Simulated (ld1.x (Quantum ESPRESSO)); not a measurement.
# Zirconium: generating and testing an ultrasoft potential, part 2 of 2

Do these settings give a usable potential? It is generated, then checked for transferability, scattering, ghosts and hardness.

ld1.x (Quantum ESPRESSO) 7.5; PBE, scalar-relativistic. The steps go on from the part before.

## Step 3: Configuration tests

Zr.test.in reads:

```
 &input
   title='Zr', zed=40., rel=1, dft='PBE', iswitch=2,
   config='[Kr] 4d2 5s2 5p0'
 /
 &test
   file_pseudo='Zr.UPF', nconf=8,
   configts(1)='4s2 4p6 4d2 5s2 5p0',
   configts(2)='4s2 4p6 4d2 5s1 5p0',
   configts(3)='4s2 4p6 4d2 5s0 5p0',
   configts(4)='4s2 4p6 4d1 5s0 5p0',
   configts(5)='4s2 4p6 4d2.5 5s1.5 5p0',
   configts(6)='4s2 4p6 4d2 5s0 5p1',
   configts(7)='4s2 4p6 4d3 5s0 5p0',
   configts(8)='4s2 4p6 4d1 5s2 5p1'
 /
```

The run is started by

```sh
$ ld1.x < Zr.test.in > Zr.test.out
```

Zr.test.out, the pseudopotential blocks:

```text
     ---------------------- Testing the pseudopotential ----------------------

     Zr
     scalar relativistic calculation

     atomic number is 40.00   valence charge is 12.00
     dft =PBE   lsd =0 sic =0 latt =0  beta=0.20 tr2=1.0E-14
     mesh =1225 r(mesh) = 100.59681 xmin = -7.00 dx = 0.01250

     n l     nl             e AE (Ry)        e PS (Ry)    De AE-PS (Ry)
     1 0     4S   1( 2.00)       -4.00601       -4.00596       -0.00005
     2 1     4P   1( 6.00)       -2.38587       -2.38583       -0.00004
     3 2     4D   1( 2.00)       -0.26451       -0.26450       -0.00002
     2 0     5S   1( 2.00)       -0.32628       -0.32627       -0.00001
     3 1     5P   1( 0.00)       -0.10799       -0.10799       -0.00000

     eps = 2.9E-15  iter =  6

     Etot =   -7197.066779 Ry,   -3598.533389 Ha,  -97921.081979 eV
     Etotps =   -96.171674 Ry,     -48.085837 Ha,   -1308.482289 eV

     Ekin =      23.368808 Ry,      11.684404 Ha,     317.948833 eV
     Encl =    -212.731838 Ry,    -106.365919 Ha,   -2894.364099 eV
     Ehrt =      75.847435 Ry,      37.923717 Ha,    1031.956922 eV
     Ecxc =     -11.757188 Ry,      -5.878594 Ha,    -159.964686 eV
     (Ecc =      -0.103897 Ry,      -0.051949 Ha,      -1.413592 eV)
     Epseu=      29.101108 Ry,      14.550554 Ha,     395.940741 eV

     ---------------------- End of pseudopotential test ----------------------

     ---------------------- Testing the pseudopotential ----------------------

     Zr
     scalar relativistic calculation

     atomic number is 40.00   valence charge is 12.00
     dft =PBE   lsd =0 sic =0 latt =0  beta=0.20 tr2=1.0E-14
     mesh =1225 r(mesh) = 100.59681 xmin = -7.00 dx = 0.01250

     n l     nl             e AE (Ry)        e PS (Ry)    De AE-PS (Ry)
     1 0     4S   1( 2.00)       -4.49658       -4.50046        0.00388
     2 1     4P   1( 6.00)       -2.87681       -2.87976        0.00295
     3 2     4D   1( 2.00)       -0.73368       -0.73424        0.00056
     2 0     5S   1( 1.00)       -0.73090       -0.73146        0.00056
     3 1     5P   1( 0.00)       -0.46021       -0.45952       -0.00069

     eps = 1.9E-15  iter =  9

     Etot =   -7196.542213 Ry,   -3598.271106 Ha,  -97913.944892 eV
     Etotps =   -95.646858 Ry,     -47.823429 Ha,   -1301.341798 eV
     dEtot_ae =       0.524566 Ry
     dEtot_ps =       0.524816 Ry,   Delta E=      -0.000250 Ry

     Ekin =      22.591741 Ry,      11.295871 Ha,     307.376296 eV
     Encl =    -206.670911 Ry,    -103.335456 Ha,   -2811.900997 eV
     Ehrt =      70.253883 Ry,      35.126942 Ha,     955.852777 eV
     Ecxc =     -11.448306 Ry,      -5.724153 Ha,    -155.762139 eV
     (Ecc =      -0.103897 Ry,      -0.051949 Ha,      -1.413592 eV)
     Epseu=      29.626735 Ry,      14.813367 Ha,     403.092264 eV

     ---------------------- End of pseudopotential test ----------------------

     ---------------------- Testing the pseudopotential ----------------------

     Zr
     scalar relativistic calculation

     atomic number is 40.00   valence charge is 12.00
     dft =PBE   lsd =0 sic =0 latt =0  beta=0.20 tr2=1.0E-14
     mesh =1225 r(mesh) = 100.59681 xmin = -7.00 dx = 0.01250

     n l     nl             e AE (Ry)        e PS (Ry)    De AE-PS (Ry)
     1 0     4S   1( 2.00)       -5.07046       -5.08595        0.01549  !
     2 1     4P   1( 6.00)       -3.44852       -3.46087        0.01235  !
     3 2     4D   1( 2.00)       -1.27152       -1.27498        0.00347
     2 0     5S   1( 0.00)       -1.17881       -1.18261        0.00380
     3 1     5P   1( 0.00)       -0.85757       -0.85619       -0.00138

     eps = 1.4E-15  iter =  9

     Etot =   -7195.591120 Ry,   -3597.795560 Ha,  -97901.004620 eV
     Etotps =   -94.693843 Ry,     -47.346922 Ha,   -1288.375373 eV
     dEtot_ae =       1.475659 Ry
     dEtot_ps =       1.477831 Ry,   Delta E=      -0.002172 Ry

     Ekin =      21.226733 Ry,      10.613367 Ha,     288.804417 eV
     Encl =    -199.265247 Ry,     -99.632624 Ha,   -2711.141802 eV
     Ehrt =      64.194011 Ry,      32.097006 Ha,     873.404015 eV
     Ecxc =     -11.115975 Ry,      -5.557988 Ha,    -151.240549 eV
     (Ecc =      -0.103897 Ry,      -0.051949 Ha,      -1.413592 eV)
     Epseu=      30.266635 Ry,      15.133317 Ha,     411.798545 eV

     ---------------------- End of pseudopotential test ----------------------

     ---------------------- Testing the pseudopotential ----------------------

     Zr
     scalar relativistic calculation

     atomic number is 40.00   valence charge is 12.00
     dft =PBE   lsd =0 sic =0 latt =0  beta=0.20 tr2=1.0E-14
     mesh =1225 r(mesh) = 100.59681 xmin = -7.00 dx = 0.01250

     n l     nl             e AE (Ry)        e PS (Ry)    De AE-PS (Ry)
     1 0     4S   1( 2.00)       -5.99378       -6.03287        0.03908  !
     2 1     4P   1( 6.00)       -4.34899       -4.38166        0.03267  !
     3 2     4D   1( 1.00)       -2.07285       -2.08321        0.01035  !
     2 0     5S   1( 0.00)       -1.78561       -1.79882        0.01321  !
     3 1     5P   1( 0.00)       -1.39421       -1.40100        0.00679  !

     eps = 1.4E-15  iter = 12

     Etot =   -7193.928092 Ry,   -3596.964046 Ha,  -97878.377969 eV
     Etotps =   -93.024550 Ry,     -46.512275 Ha,   -1265.663484 eV
     dEtot_ae =       3.138687 Ry
     dEtot_ps =       3.147124 Ry,   Delta E=      -0.008437 Ry

     Ekin =      21.193590 Ry,      10.596795 Ha,     288.353476 eV
     Encl =    -186.801575 Ry,     -93.400788 Ha,   -2541.564906 eV
     Ehrt =      55.337406 Ry,      27.668703 Ha,     752.903767 eV
     Ecxc =     -10.337639 Ry,      -5.168820 Ha,    -140.650749 eV
     (Ecc =      -0.103897 Ry,      -0.051949 Ha,      -1.413592 eV)
     Epseu=      27.583668 Ry,      13.791834 Ha,     375.294928 eV

     ---------------------- End of pseudopotential test ----------------------

     ---------------------- Testing the pseudopotential ----------------------

     Zr
     scalar relativistic calculation

     atomic number is 40.00   valence charge is 12.00
     dft =PBE   lsd =0 sic =0 latt =0  beta=0.20 tr2=1.0E-14
     mesh =1225 r(mesh) = 100.59681 xmin = -7.00 dx = 0.01250

     n l     nl             e AE (Ry)        e PS (Ry)    De AE-PS (Ry)
     1 0     4S   1( 2.00)       -3.92356       -3.92381        0.00025
     2 1     4P   1( 6.00)       -2.30875       -2.30859       -0.00017
     3 2     4D   1( 2.50)       -0.21388       -0.21422        0.00034
     2 0     5S   1( 1.50)       -0.30267       -0.30260       -0.00007
     3 1     5P   1( 0.00)       -0.09608       -0.09579       -0.00029

     eps = 8.2E-15  iter = 15

     Etot =   -7197.029014 Ry,   -3598.514507 Ha,  -97920.568163 eV
     Etotps =   -96.133938 Ry,     -48.066969 Ha,   -1307.968863 eV
     dEtot_ae =       0.037765 Ry
     dEtot_ps =       0.037736 Ry,   Delta E=       0.000029 Ry

     Ekin =      22.791501 Ry,      11.395750 Ha,     310.094166 eV
     Encl =    -213.809106 Ry,    -106.904553 Ha,   -2909.021088 eV
     Ehrt =      76.660424 Ry,      38.330212 Ha,    1043.018205 eV
     Ecxc =     -11.858263 Ry,      -5.929132 Ha,    -161.339892 eV
     (Ecc =      -0.103897 Ry,      -0.051949 Ha,      -1.413592 eV)
     Epseu=      30.081506 Ry,      15.040753 Ha,     409.279745 eV

     ---------------------- End of pseudopotential test ----------------------

     ---------------------- Testing the pseudopotential ----------------------

     Zr
     scalar relativistic calculation

     atomic number is 40.00   valence charge is 12.00
     dft =PBE   lsd =0 sic =0 latt =0  beta=0.20 tr2=1.0E-14
     mesh =1225 r(mesh) = 100.59681 xmin = -7.00 dx = 0.01250

     n l     nl             e AE (Ry)        e PS (Ry)    De AE-PS (Ry)
     1 0     4S   1( 2.00)       -4.58264       -4.60131        0.01867  !
     2 1     4P   1( 6.00)       -2.96171       -2.97641        0.01470  !
     3 2     4D   1( 2.00)       -0.80483       -0.80813        0.00330
     2 0     5S   1( 0.00)       -0.77878       -0.78313        0.00435
     3 1     5P   1( 1.00)       -0.50340       -0.50185       -0.00155

     eps = 9.4E-15  iter = 15

     Etot =   -7196.269130 Ry,   -3598.134565 Ha,  -97910.229412 eV
     Etotps =   -95.370320 Ry,     -47.685160 Ha,   -1297.579305 eV
     dEtot_ae =       0.797649 Ry
     dEtot_ps =       0.801355 Ry,   Delta E=      -0.003706 Ry

     Ekin =      23.444506 Ry,      11.722253 Ha,     318.978761 eV
     Encl =    -204.923404 Ry,    -102.461702 Ha,   -2788.124943 eV
     Ehrt =      69.249382 Ry,      34.624691 Ha,     942.185847 eV
     Ecxc =     -11.366314 Ry,      -5.683157 Ha,    -154.646579 eV
     (Ecc =      -0.103897 Ry,      -0.051949 Ha,      -1.413592 eV)
     Epseu=      28.225509 Ry,      14.112754 Ha,     384.027610 eV

     ---------------------- End of pseudopotential test ----------------------

     ---------------------- Testing the pseudopotential ----------------------

     Zr
     scalar relativistic calculation

     atomic number is 40.00   valence charge is 12.00
     dft =PBE   lsd =0 sic =0 latt =0  beta=0.20 tr2=1.0E-14
     mesh =1225 r(mesh) = 100.59681 xmin = -7.00 dx = 0.01250

     n l     nl             e AE (Ry)        e PS (Ry)    De AE-PS (Ry)
     1 0     4S   1( 2.00)       -4.29626       -4.30071        0.00445
     2 1     4P   1( 6.00)       -2.68846       -2.69125        0.00279
     3 2     4D   1( 3.00)       -0.59945       -0.60100        0.00155
     2 0     5S   1( 0.00)       -0.65674       -0.65734        0.00060
     3 1     5P   1( 0.00)       -0.40744       -0.40597       -0.00147

     eps = 5.8E-15  iter = 14

     Etot =   -7196.514013 Ry,   -3598.257007 Ha,  -97913.561222 eV
     Etotps =   -95.619010 Ry,     -47.809505 Ha,   -1300.962911 eV
     dEtot_ae =       0.552765 Ry
     dEtot_ps =       0.552664 Ry,   Delta E=       0.000101 Ry

     Ekin =      21.483079 Ry,      10.741540 Ha,     292.292185 eV
     Encl =    -209.283915 Ry,    -104.641958 Ha,   -2847.452723 eV
     Ehrt =      72.238410 Ry,      36.119205 Ha,     982.853644 eV
     Ecxc =     -11.719362 Ry,      -5.859681 Ha,    -159.450046 eV
     (Ecc =      -0.103897 Ry,      -0.051949 Ha,      -1.413592 eV)
     Epseu=      31.662777 Ry,      15.831389 Ha,     430.794029 eV

     ---------------------- End of pseudopotential test ----------------------

     ---------------------- Testing the pseudopotential ----------------------

     Zr
     scalar relativistic calculation

     atomic number is 40.00   valence charge is 12.00
     dft =PBE   lsd =0 sic =0 latt =0  beta=0.20 tr2=1.0E-14
     mesh =1225 r(mesh) = 100.59681 xmin = -7.00 dx = 0.01250

     n l     nl             e AE (Ry)        e PS (Ry)    De AE-PS (Ry)
     1 0     4S   1( 2.00)       -4.29434       -4.29995        0.00561  !
     2 1     4P   1( 6.00)       -2.65953       -2.66423        0.00470
     3 2     4D   1( 1.00)       -0.46545       -0.46292       -0.00254
     2 0     5S   1( 2.00)       -0.43155       -0.43226        0.00071
     3 1     5P   1( 1.00)       -0.17665       -0.17614       -0.00051

     eps = 2.6E-15  iter = 14

     Etot =   -7196.846042 Ry,   -3598.423021 Ha,  -97918.078696 eV
     Etotps =   -95.951818 Ry,     -47.975909 Ha,   -1305.490986 eV
     dEtot_ae =       0.220737 Ry
     dEtot_ps =       0.219857 Ry,   Delta E=       0.000880 Ry

     Ekin =      25.973561 Ry,      12.986780 Ha,     353.388297 eV
     Encl =    -208.535934 Ry,    -104.267967 Ha,   -2837.275925 eV
     Ehrt =      72.945935 Ry,      36.472967 Ha,     992.480000 eV
     Ecxc =     -11.436987 Ry,      -5.718493 Ha,    -155.608133 eV
     (Ecc =      -0.103897 Ry,      -0.051949 Ha,      -1.413592 eV)
     Epseu=      25.101608 Ry,      12.550804 Ha,     341.524775 eV

     ---------------------- End of pseudopotential test ----------------------
```

Energies count from the reference configuration 4s2 4p6 4d2 5s2 5p0; the error is all-electron less pseudo.

```csv
valence configuration,charge,ΔE all-electron (eV),error AE − PS (meV)
4s2 4p6 4d2 5s1 5p0,+1,7.137,-3.4
4s2 4p6 4d2 5s0 5p0,+2,20.077,-30
4s2 4p6 4d1 5s0 5p0,+3,42.704,-115
4s2 4p6 4d2.5 5s1.5 5p0,0,0.514,+0.4
4s2 4p6 4d2 5s0 5p1,+1,10.853,-50
4s2 4p6 4d3 5s0 5p0,+1,7.521,+1.4
4s2 4p6 4d1 5s2 5p1,0,3.003,+12
```

## Step 4: Scattering by logarithmic derivatives

Taken from the files of the generation run. The phase is arctan(r·u′/u) with u = r·R, unwrapped, with energies in Ry. A pole is an energy at which the radial function vanishes at the test radius. The pseudo phase is shifted by a multiple of π to meet the all-electron one at the reference energy. Levels narrower than the energy grid can be missing from the poles. Left out: p, where the overlap operator is not positive , so their phases aren't trusted. The last column is the largest difference on the grid between −1 and +1 Ry.

| channel | radius (bohr) | reference (Ry) | poles AE | poles PS | window around the reference with phases within 0.05 rad (Ry) | largest difference near zero (rad) |
| --- | --- | --- | --- | --- | --- | --- |
| s | 2.66 | -0.33 | -3.94, 3.00 | -3.94, 2.99 | the whole range | 0.000 |
| d | 2.66 | -0.26 | 0.42 | 0.42 | the whole range | 0.000 |

Phases (rad) along the scan:

| E (Ry) | s AE | s PS | d AE | d PS |
| --- | --- | --- | --- | --- |
| -6.00 | 1.395 | 1.395 | 1.415 | 1.415 |
| -5.48 | 1.382 | 1.382 | 1.407 | 1.407 |
| -4.96 | 1.361 | 1.361 | 1.398 | 1.398 |
| -4.44 | 1.310 | 1.310 | 1.387 | 1.387 |
| -3.92 | -1.604 | -1.603 | 1.375 | 1.375 |
| -3.40 | -1.759 | -1.759 | 1.358 | 1.358 |
| -2.88 | -1.801 | -1.801 | 1.337 | 1.337 |
| -2.36 | -1.841 | -1.841 | 1.306 | 1.306 |
| -1.84 | -1.894 | -1.894 | 1.259 | 1.259 |
| -1.32 | -1.977 | -1.977 | 1.167 | 1.167 |
| -0.80 | -2.134 | -2.134 | 0.893 | 0.893 |
| -0.28 | -2.522 | -2.522 | -0.747 | -0.747 |
| 0.24 | -3.493 | -3.493 | -1.496 | -1.496 |
| 0.76 | -4.205 | -4.205 | -1.668 | -1.668 |
| 1.28 | -4.462 | -4.462 | -1.777 | -1.777 |
| 1.80 | -4.580 | -4.580 | -1.904 | -1.904 |
| 2.32 | -4.651 | -4.651 | -2.142 | -2.142 |
| 2.84 | -4.700 | -4.700 | -2.833 | -2.835 |
| 3.36 | -4.739 | -4.740 | -3.940 | -3.943 |
| 3.88 | -4.775 | -4.778 | -4.353 | -4.355 |
| 4.40 | -4.811 | -4.818 | -4.510 | -4.512 |
| 4.92 | -4.853 | -4.874 | -4.592 | -4.594 |

## Step 5: Plane-wave convergence, by spherical Bessel functions

This step uses the generator's waves and projectors in a separate script. Basis: spherical Bessel functions vanishing at 20 bohr, q² up to the cutoff; potential fixed at the reference.

No cutoffs are read. The overlap operator is not positive in p (lowest eigenvalue -0.437), so the test is not defined there. The ghost test is not conclusive.

## Step 6: Outcome

The summary covers parts 1 to 2.

| quantity | value |
| --- | --- |
| cutoffs | not determined |
| bound ghosts | not determined |
| largest test error (AE − PS) | -115 meV, for 4s2 4p6 4d1 5s0 5p0 |
| largest phase difference near zero energy, channels read | 0.000 rad |
| lowest eigenvalue of the overlap (Bessel basis) | -0.437 (p) |
| density cutoff estimated by the generator | 155 Ry |

What this shows: The overlap operator is not positive definite in p, so a plane-wave run would break down once the basis is large enough. The worst unpolarised test, 4s2 4p6 4d1 5s0 5p0, is off by 115 meV on 42.7 eV; by total energies transferability rates as fair for so large an energy. No cutoffs are read. Ghosts could not be judged. Near zero energy the phases of the channels with partial waves that could be evaluated agree within 0.001 rad.

Timing: the calculation behind this needed 1.5 s (wall time) on one thread (processor not recorded).
